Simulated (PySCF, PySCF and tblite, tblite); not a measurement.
# C₁₁H₁₄: conformers and averaged spectra, part 2 of 3

PySCF and tblite. Atoms count from 0.

### 8 Shieldings, conformer 2: WP04/6-31G*

Job settings and geometry (Å):

```
{"job": {"xc": "WP04", "basis": "6-31G*", "kind": "nmr", "pop": false}, "charge": 0, "multiplicity": 1}
C     -3.624841    -0.142464     0.303042
C     -3.149139    -0.523647    -0.938872
C     -1.789162    -0.512577    -1.194282
C     -0.880807    -0.122938    -0.217730
C      0.592253    -0.118348    -0.511496
C      1.413051    -1.042798     0.400658
C      2.852502    -0.506606     0.333789
C      2.762462     0.887191    -0.313465
C      1.275701     1.238514    -0.308340
C     -1.372410     0.256712     1.026509
C     -2.730578     0.248041     1.285092
H     -4.685736    -0.149315     0.505419
H     -3.838596    -0.830798    -1.711986
H     -1.427082    -0.811911    -2.168244
H      0.746539    -0.426514    -1.551059
H      1.343827    -2.082834     0.083955
H      1.032135    -0.980837     1.420322
H      3.286572    -0.448401     1.331615
H      3.486763    -1.164044    -0.260482
H      3.126145     0.847033    -1.341204
H      3.357382     1.626460     0.221420
H      1.011428     1.955151    -1.085250
H      0.989021     1.658607     0.656082
H     -0.689978     0.563757     1.805975
H     -3.093499     0.547305     2.257914
```

Output:

```text
coarse grid: 20632 points
cycle   1  E = -438.4570945537  dE =  1.435e+00  |g| = 7.706e-01  |ddm| = 4.897e+00
cycle   2  E = -438.4012531303  dE =  5.584e-02  |g| = 9.117e-01  |ddm| = 1.944e+00
cycle   3  E = -438.6292476045  dE = -2.280e-01  |g| = 8.203e-02  |ddm| = 1.149e+00
cycle   4  E = -438.6304618882  dE = -1.214e-03  |g| = 4.394e-02  |ddm| = 1.465e-01
cycle   5  E = -438.6309178563  dE = -4.560e-04  |g| = 1.751e-02  |ddm| = 6.352e-02
cycle   6  E = -438.6309919983  dE = -7.414e-05  |g| = 7.097e-03  |ddm| = 2.539e-02
cycle   7  E = -438.6310060961  dE = -1.410e-05  |g| = 6.825e-04  |ddm| = 8.523e-03
cycle   8  E = -438.6310061937  dE = -9.754e-08  |g| = 3.169e-04  |ddm| = 9.465e-04
final grid: 198496 points
cycle   9  E = -438.5100113114  dE = -9.958e-05  |g| = 1.171e-02  |ddm| = 6.123e-02
cycle  10  E = -438.5099988016  dE =  1.251e-05  |g| = 1.378e-02  |ddm| = 2.936e-02
cycle  11  E = -438.5100502952  dE = -5.149e-05  |g| = 1.286e-03  |ddm| = 1.593e-02
cycle  12  E = -438.5100506622  dE = -3.671e-07  |g| = 5.297e-04  |ddm| = 2.103e-03
cycle  13  E = -438.5100507337  dE = -7.144e-08  |g| = 1.622e-04  |ddm| = 6.812e-04
cycle  14  E = -438.5100507404  dE = -6.687e-09  |g| = 6.009e-05  |ddm| = 2.371e-04
cycle  15  E = -438.5100507414  dE = -9.925e-10  |g| = 1.169e-05  |ddm| = 7.396e-05
converged SCF energy = -438.5100507414

GIAO shielding tensors (ppm)
atom      isotropic    diamagn.    paramagn.     s11        s22        s33       span
  0 C       69.697     254.194    -184.497    -21.621     55.367    175.347    196.968
  1 C       67.463     255.775    -188.312    -25.766     54.635    173.519    199.285
  2 C       66.133     264.301    -198.168    -25.120     63.564    159.955    185.075
  3 C       50.895     251.096    -200.201    -27.561     10.222    170.024    197.585
  4 C      135.478     249.419    -113.941    117.910    132.147    156.378     38.467
  5 C      147.158     250.636    -103.478    120.392    149.212    171.870     51.478
  6 C      159.170     245.740     -86.570    133.437    169.625    174.448     41.011
  7 C      156.969     246.308     -89.339    133.049    165.789    172.069     39.020
  8 C      146.704     250.524    -103.820    123.264    149.483    167.364     44.100
  9 C       69.733     266.910    -197.176    -22.709     55.537    176.372    199.080
 10 C       67.223     257.177    -189.954    -27.151     54.691    174.128    201.279
 11 H       25.772      24.895       0.877     22.284     26.571     28.461      6.176
 12 H       25.722      27.126      -1.404     22.144     26.216     28.807      6.663
 13 H       25.793      34.540      -8.747     21.935     24.501     30.942      9.007
 14 H       29.821      35.345      -5.524     25.576     28.803     35.085      9.509
 15 H       30.535      32.779      -2.244     26.453     29.859     35.294      8.840
 16 H       30.792      34.842      -4.050     25.570     31.521     35.286      9.716
 17 H       30.782      29.875       0.907     26.428     28.869     37.049     10.621
 18 H       30.852      29.449       1.404     26.431     28.855     37.271     10.840
 19 H       30.905      30.330       0.575     26.588     28.876     37.250     10.663
 20 H       30.783      29.267       1.516     26.833     28.405     37.112     10.280
 21 H       30.664      32.666      -2.002     26.819     29.709     35.464      8.644
 22 H       30.777      34.902      -4.125     25.752     31.215     35.365      9.613
 23 H       25.628      37.301     -11.673     21.359     23.188     32.336     10.978
 24 H       25.629      29.055      -3.426     21.902     25.913     29.071      7.169
```

It took 23 s on 1 thread of AMD EPYC 9R45, shared host; peak memory 1 GiB.

In short: HOMO -7.67 eV, LUMO -1.74 eV; dipole 0.41 D.

### 9 Single-point energy, conformer 2: PBE0/def2-SVP

The job, as its differences from that of step 8:

```diff
@@ -1,2 +1,2 @@
-{"job": {"xc": "WP04", "basis": "6-31G*", "kind": "nmr", "pop": false}, "charge": 0, "multiplicity": 1}
+{"job": {"xc": "PBE0", "basis": "def2-SVP", "kind": "sp"}, "charge": 0, "multiplicity": 1}
 C     -3.624841    -0.142464     0.303042
```

Output:

```text
coarse grid: 20632 points
cycle   1  E = -426.6664512077  dE =  1.659e+00  |g| = 4.296e-01  |ddm| = 5.731e+00
cycle   2  E = -426.6668545394  dE = -4.033e-04  |g| = 4.533e-01  |ddm| = 1.261e+00
cycle   3  E = -426.7221502711  dE = -5.530e-02  |g| = 4.197e-02  |ddm| = 6.183e-01
cycle   4  E = -426.7224163929  dE = -2.661e-04  |g| = 2.479e-02  |ddm| = 8.899e-02
cycle   5  E = -426.7225643203  dE = -1.479e-04  |g| = 7.723e-03  |ddm| = 4.297e-02
cycle   6  E = -426.7225784358  dE = -1.412e-05  |g| = 2.881e-03  |ddm| = 1.193e-02
cycle   7  E = -426.7225807389  dE = -2.303e-06  |g| = 2.396e-04  |ddm| = 4.017e-03
final grid: 198496 points
cycle   8  E = -426.7896303293  dE = -6.827e-05  |g| = 9.609e-03  |ddm| = 7.274e-02
cycle   9  E = -426.7896254667  dE =  4.863e-06  |g| = 1.070e-02  |ddm| = 2.608e-02
cycle  10  E = -426.7896560434  dE = -3.058e-05  |g| = 1.054e-03  |ddm| = 1.414e-02
cycle  11  E = -426.7896563014  dE = -2.580e-07  |g| = 4.252e-04  |ddm| = 1.999e-03
cycle  12  E = -426.7896563481  dE = -4.669e-08  |g| = 1.187e-04  |ddm| = 6.032e-04
cycle  13  E = -426.7896563515  dE = -3.452e-09  |g| = 3.875e-05  |ddm| = 2.097e-04
cycle  14  E = -426.7896563519  dE = -3.927e-10  |g| = 4.354e-06  |ddm| = 5.777e-05
converged SCF energy = -426.7896563519
```

It took 13 s on 1 thread of AMD EPYC 9R45, shared host; peak memory 0.91 GiB.

In short: HOMO -6.85 eV, LUMO 0.01 eV; dipole 0.44 D.

### 10 Shieldings, conformer 3: WP04/6-31G*

Job settings and geometry (Å):

```
{"job": {"xc": "WP04", "basis": "6-31G*", "kind": "nmr", "pop": false}, "charge": 0, "multiplicity": 1}
C      3.603940     0.458878     0.065588
C      3.005881    -0.727700     0.448021
C      1.653073    -0.932576     0.231874
C      0.873274     0.047008    -0.368219
C     -0.600920    -0.123774    -0.624907
C     -1.443682     1.030918    -0.039361
C     -2.814918     0.425395     0.312248
C     -2.744838    -1.039886    -0.129568
C     -1.259792    -1.371725    -0.034940
C      1.490259     1.232761    -0.758856
C      2.839342     1.439928    -0.543219
H      4.658551     0.617921     0.236193
H      3.594579    -1.502812     0.917547
H      1.211877    -1.870390     0.531999
H     -0.750103    -0.145148    -1.711953
H     -1.539610     1.850800    -0.749670
H     -0.955635     1.421751     0.854495
H     -2.986521     0.482034     1.387430
H     -3.630231     0.953355    -0.181082
H     -3.078518    -1.139140    -1.164035
H     -3.361592    -1.689338     0.490258
H     -0.997410    -2.281566    -0.573436
H     -0.978536    -1.483166     1.013418
H      0.903948     2.001915    -1.240394
H      3.296649     2.368702    -0.852828
```

Output:

```text
coarse grid: 20632 points
cycle   1  E = -438.4552220797  dE =  1.441e+00  |g| = 7.715e-01  |ddm| = 4.896e+00
cycle   2  E = -438.3987981639  dE =  5.642e-02  |g| = 9.148e-01  |ddm| = 1.939e+00
cycle   3  E = -438.6276108792  dE = -2.288e-01  |g| = 7.615e-02  |ddm| = 1.135e+00
cycle   4  E = -438.6287767450  dE = -1.166e-03  |g| = 3.366e-02  |ddm| = 1.233e-01
cycle   5  E = -438.6290365040  dE = -2.598e-04  |g| = 1.313e-02  |ddm| = 5.013e-02
cycle   6  E = -438.6290707343  dE = -3.423e-05  |g| = 7.035e-03  |ddm| = 2.042e-02
cycle   7  E = -438.6290850652  dE = -1.433e-05  |g| = 5.865e-04  |ddm| = 8.346e-03
cycle   8  E = -438.6290851370  dE = -7.182e-08  |g| = 2.774e-04  |ddm| = 8.638e-04
final grid: 198496 points
cycle   9  E = -438.5076714391  dE = -9.436e-05  |g| = 1.197e-02  |ddm| = 5.973e-02
cycle  10  E = -438.5076544706  dE =  1.697e-05  |g| = 1.462e-02  |ddm| = 3.035e-02
cycle  11  E = -438.5077117894  dE = -5.732e-05  |g| = 1.168e-03  |ddm| = 1.641e-02
cycle  12  E = -438.5077121103  dE = -3.210e-07  |g| = 4.016e-04  |ddm| = 1.746e-03
cycle  13  E = -438.5077121493  dE = -3.893e-08  |g| = 1.272e-04  |ddm| = 5.320e-04
cycle  14  E = -438.5077121527  dE = -3.464e-09  |g| = 6.681e-05  |ddm| = 2.056e-04
cycle  15  E = -438.5077121540  dE = -1.289e-09  |g| = 1.112e-05  |ddm| = 8.141e-05
cycle  16  E = -438.5077121541  dE = -3.342e-11  |g| = 2.118e-06  |ddm| = 1.337e-05
converged SCF energy = -438.5077121541

GIAO shielding tensors (ppm)
atom      isotropic    diamagn.    paramagn.     s11        s22        s33       span
  0 C       70.106     254.284    -184.178    -21.725     56.226    175.818    197.543
  1 C       67.603     256.942    -189.340    -26.214     55.182    173.839    200.053
  2 C       70.588     264.578    -193.991    -20.130     59.445    172.447    192.577
  3 C       50.046     251.789    -201.743    -28.335      8.942    169.531    197.867
  4 C      139.861     249.215    -109.355    114.742    142.969    161.872     47.130
  5 C      150.752     250.996    -100.244    118.638    160.477    173.139     54.501
  6 C      158.681     246.172     -87.491    133.325    169.126    173.592     40.267
  7 C      155.864     246.964     -91.100    133.887    164.089    169.615     35.728
  8 C      152.927     251.185     -98.259    134.028    161.330    163.422     29.394
  9 C       66.619     264.575    -197.956    -25.063     56.270    168.650    193.713
 10 C       67.653     256.526    -188.872    -26.625     55.549    174.035    200.661
 11 H       25.775      24.998       0.777     22.266     26.561     28.499      6.233
 12 H       25.689      28.393      -2.704     21.953     26.053     29.061      7.109
 13 H       25.750      36.147     -10.397     20.759     24.061     32.430     11.671
 14 H       29.299      33.859      -4.561     26.337     28.697     32.862      6.525
 15 H       30.307      33.555      -3.248     24.748     30.358     35.816     11.069
 16 H       30.995      34.774      -3.778     26.194     32.298     34.494      8.300
 17 H       30.907      30.803       0.104     26.428     29.215     37.076     10.648
 18 H       30.855      29.181       1.674     26.064     29.174     37.326     11.261
 19 H       30.954      30.485       0.469     26.976     28.957     36.930      9.954
 20 H       30.813      29.185       1.628     26.394     28.670     37.374     10.979
 21 H       30.615      32.843      -2.228     25.797     29.713     36.335     10.538
 22 H       30.831      35.403      -4.572     25.794     30.941     35.758      9.964
 23 H       25.653      35.266      -9.614     21.065     23.863     32.031     10.966
 24 H       25.665      27.815      -2.150     22.001     26.063     28.930      6.929
```

Run time: 24 s. Hardware: 1 thread of AMD EPYC 9R45, shared host; peak memory 0.95 GiB.

In short: HOMO -7.69 eV, LUMO -1.71 eV; dipole 0.49 D.

### 11 Single-point energy, conformer 3: PBE0/def2-SVP

The job, as its differences from that of step 10:

```diff
@@ -1,2 +1,2 @@
-{"job": {"xc": "WP04", "basis": "6-31G*", "kind": "nmr", "pop": false}, "charge": 0, "multiplicity": 1}
+{"job": {"xc": "PBE0", "basis": "def2-SVP", "kind": "sp"}, "charge": 0, "multiplicity": 1}
 C      3.603940     0.458878     0.065588
```

Output:

```text
coarse grid: 20632 points
cycle   1  E = -426.6654443517  dE =  1.664e+00  |g| = 4.308e-01  |ddm| = 5.828e+00
cycle   2  E = -426.6653216464  dE =  1.227e-04  |g| = 4.572e-01  |ddm| = 1.283e+00
cycle   3  E = -426.7212999394  dE = -5.598e-02  |g| = 4.049e-02  |ddm| = 6.198e-01
cycle   4  E = -426.7215730767  dE = -2.731e-04  |g| = 2.157e-02  |ddm| = 7.867e-02
cycle   5  E = -426.7216870154  dE = -1.139e-04  |g| = 5.460e-03  |ddm| = 3.630e-02
cycle   6  E = -426.7216942666  dE = -7.251e-06  |g| = 1.255e-03  |ddm| = 8.745e-03
final grid: 198496 points
cycle   7  E = -426.7885289058  dE = -6.678e-05  |g| = 9.898e-03  |ddm| = 7.485e-02
cycle   8  E = -426.7885211856  dE =  7.720e-06  |g| = 1.146e-02  |ddm| = 2.645e-02
cycle   9  E = -426.7885556729  dE = -3.449e-05  |g| = 1.163e-03  |ddm| = 1.410e-02
cycle  10  E = -426.7885560055  dE = -3.326e-07  |g| = 4.136e-04  |ddm| = 1.946e-03
cycle  11  E = -426.7885560518  dE = -4.629e-08  |g| = 1.147e-04  |ddm| = 6.868e-04
cycle  12  E = -426.7885560551  dE = -3.368e-09  |g| = 3.493e-05  |ddm| = 1.955e-04
cycle  13  E = -426.7885560554  dE = -3.057e-10  |g| = 6.220e-06  |ddm| = 5.471e-05
converged SCF energy = -426.7885560554
```

It took 14 s on 1 thread of AMD EPYC 9R45, shared host; peak memory 0.88 GiB.

This run: HOMO -6.87 eV, LUMO 0.03 eV; dipole 0.54 D.

### 12 Shieldings, conformer 4: WP04/6-31G*

Job settings and geometry (Å):

```
{"job": {"xc": "WP04", "basis": "6-31G*", "kind": "nmr", "pop": false}, "charge": 0, "multiplicity": 1}
C     -3.336659    -0.110937    -0.491218
C     -2.355584     0.497793    -1.253009
C     -1.016790     0.273081    -0.981132
C     -0.634402    -0.567278     0.056592
C      0.806672    -0.811523     0.426674
C      1.283025     0.253051     1.429784
C      1.705901     1.417586     0.542003
C      2.388214     0.747036    -0.655978
C      1.802050    -0.675861    -0.737193
C     -1.631168    -1.171495     0.816147
C     -2.968842    -0.948565     0.547807
H     -4.380620     0.064540    -0.705878
H     -2.632822     1.154656    -2.065251
H     -0.272016     0.759466    -1.591701
H      0.871527    -1.807954     0.873137
H      2.142943    -0.126823     1.984162
H      0.504115     0.527616     2.140427
H      0.821723     1.968999     0.220303
H      2.368403     2.111984     1.057364
H      3.465448     0.698740    -0.493489
H      2.221443     1.309277    -1.574596
H      2.596255    -1.414122    -0.621727
H      1.318017    -0.868242    -1.693797
H     -1.351750    -1.826976     1.629780
H     -3.726018    -1.429903     1.149922
```

Output:

```text
coarse grid: 20632 points
cycle   1  E = -438.4519518812  dE =  1.443e+00  |g| = 7.740e-01  |ddm| = 4.888e+00
cycle   2  E = -438.3844377447  dE =  6.751e-02  |g| = 9.393e-01  |ddm| = 1.980e+00
cycle   3  E = -438.6241063018  dE = -2.397e-01  |g| = 9.867e-02  |ddm| = 1.203e+00
cycle   4  E = -438.6256537777  dE = -1.547e-03  |g| = 5.917e-02  |ddm| = 1.763e-01
cycle   5  E = -438.6265566236  dE = -9.028e-04  |g| = 1.847e-02  |ddm| = 7.815e-02
cycle   6  E = -438.6266429403  dE = -8.632e-05  |g| = 6.791e-03  |ddm| = 2.633e-02
cycle   7  E = -438.6266552640  dE = -1.232e-05  |g| = 1.003e-03  |ddm| = 7.981e-03
cycle   8  E = -438.6266555029  dE = -2.389e-07  |g| = 3.149e-04  |ddm| = 1.258e-03
final grid: 198496 points
cycle   9  E = -438.5062613293  dE = -1.054e-04  |g| = 1.192e-02  |ddm| = 6.204e-02
cycle  10  E = -438.5062451332  dE =  1.620e-05  |g| = 1.448e-02  |ddm| = 2.984e-02
cycle  11  E = -438.5063012864  dE = -5.615e-05  |g| = 1.445e-03  |ddm| = 1.674e-02
cycle  12  E = -438.5063017349  dE = -4.485e-07  |g| = 6.177e-04  |ddm| = 2.350e-03
cycle  13  E = -438.5063018338  dE = -9.886e-08  |g| = 1.788e-04  |ddm| = 7.725e-04
cycle  14  E = -438.5063018421  dE = -8.353e-09  |g| = 5.866e-05  |ddm| = 2.502e-04
cycle  15  E = -438.5063018430  dE = -8.897e-10  |g| = 1.638e-05  |ddm| = 7.625e-05
converged SCF energy = -438.5063018430

GIAO shielding tensors (ppm)
atom      isotropic    diamagn.    paramagn.     s11        s22        s33       span
  0 C       70.033     255.031    -184.998    -21.830     56.065    175.865    197.695
  1 C       67.510     258.180    -190.670    -26.870     55.574    173.826    200.696
  2 C       69.915     266.655    -196.740    -21.517     58.296    172.966    194.482
  3 C       47.671     252.059    -204.388    -28.047      0.259    170.802    198.849
  4 C      137.864     248.871    -111.008    124.111    136.715    152.765     28.655
  5 C      147.454     248.533    -101.079    123.148    154.491    164.722     41.575
  6 C      158.868     248.742     -89.874    134.216    168.569    173.819     39.603
  7 C      157.670     246.598     -88.928    132.294    169.504    171.213     38.919
  8 C      153.397     249.135     -95.738    130.863    156.870    172.459     41.596
  9 C       66.871     263.213    -196.341    -22.528     60.009    163.134    185.662
 10 C       67.435     256.046    -188.611    -26.167     54.746    173.726    199.892
 11 H       25.770      25.768       0.003     22.225     26.614     28.470      6.245
 12 H       25.663      29.864      -4.201     21.842     25.856     29.290      7.448
 13 H       25.809      37.887     -12.078     21.109     23.361     32.956     11.847
 14 H       29.327      33.195      -3.868     24.320     28.881     34.779     10.459
 15 H       30.731      31.635      -0.904     26.112     28.881     37.199     11.087
 16 H       31.022      32.775      -1.753     26.285     30.610     36.170      9.884
 17 H       30.777      33.977      -3.201     27.122     29.905     35.303      8.181
 18 H       31.055      30.423       0.632     26.606     28.432     38.126     11.520
 19 H       30.852      29.875       0.977     26.171     28.765     37.620     11.448
 20 H       30.697      31.193      -0.496     27.283     27.984     36.824      9.541
 21 H       30.590      31.144      -0.554     25.489     29.290     36.991     11.502
 22 H       30.605      32.939      -2.333     27.542     29.376     34.897      7.355
 23 H       25.729      33.448      -7.719     21.695     24.286     31.206      9.511
 24 H       25.662      27.166      -1.504     22.004     26.228     28.754      6.750
```

Run time: 23 s. Hardware: 1 thread of AMD EPYC 9R45, shared host; peak memory 0.95 GiB.

Key values: HOMO -7.71 eV, LUMO -1.73 eV; dipole 0.40 D.

### 13 Single-point energy, conformer 4: PBE0/def2-SVP

The job, as its differences from that of step 12:

```diff
@@ -1,2 +1,2 @@
-{"job": {"xc": "WP04", "basis": "6-31G*", "kind": "nmr", "pop": false}, "charge": 0, "multiplicity": 1}
+{"job": {"xc": "PBE0", "basis": "def2-SVP", "kind": "sp"}, "charge": 0, "multiplicity": 1}
 C     -3.336659    -0.110937    -0.491218
```

Output:

```text
coarse grid: 20632 points
cycle   1  E = -426.6638716845  dE =  1.666e+00  |g| = 4.311e-01  |ddm| = 5.771e+00
cycle   2  E = -426.6613507687  dE =  2.521e-03  |g| = 4.669e-01  |ddm| = 1.261e+00
cycle   3  E = -426.7195315797  dE = -5.818e-02  |g| = 4.920e-02  |ddm| = 6.414e-01
cycle   4  E = -426.7198385618  dE = -3.070e-04  |g| = 3.238e-02  |ddm| = 1.128e-01
cycle   5  E = -426.7200934535  dE = -2.549e-04  |g| = 1.053e-02  |ddm| = 5.246e-02
cycle   6  E = -426.7201223907  dE = -2.894e-05  |g| = 3.043e-03  |ddm| = 1.583e-02
cycle   7  E = -426.7201248656  dE = -2.475e-06  |g| = 3.124e-04  |ddm| = 4.150e-03
final grid: 198496 points
cycle   8  E = -426.7877918629  dE = -7.777e-05  |g| = 9.820e-03  |ddm| = 8.502e-02
cycle   9  E = -426.7877850414  dE =  6.822e-06  |g| = 1.125e-02  |ddm| = 2.643e-02
cycle  10  E = -426.7878184519  dE = -3.341e-05  |g| = 1.227e-03  |ddm| = 1.505e-02
cycle  11  E = -426.7878187937  dE = -3.417e-07  |g| = 4.899e-04  |ddm| = 2.305e-03
cycle  12  E = -426.7878188563  dE = -6.265e-08  |g| = 1.251e-04  |ddm| = 6.820e-04
cycle  13  E = -426.7878188602  dE = -3.882e-09  |g| = 4.079e-05  |ddm| = 2.160e-04
cycle  14  E = -426.7878188606  dE = -4.284e-10  |g| = 6.282e-06  |ddm| = 6.254e-05
converged SCF energy = -426.7878188606
```

It took 14 s on 1 thread of AMD EPYC 9R45, shared host; peak memory 0.88 GiB.

In short: HOMO -6.89 eV, LUMO 0.01 eV; dipole 0.45 D.

(Continued in part 3 of 3.)
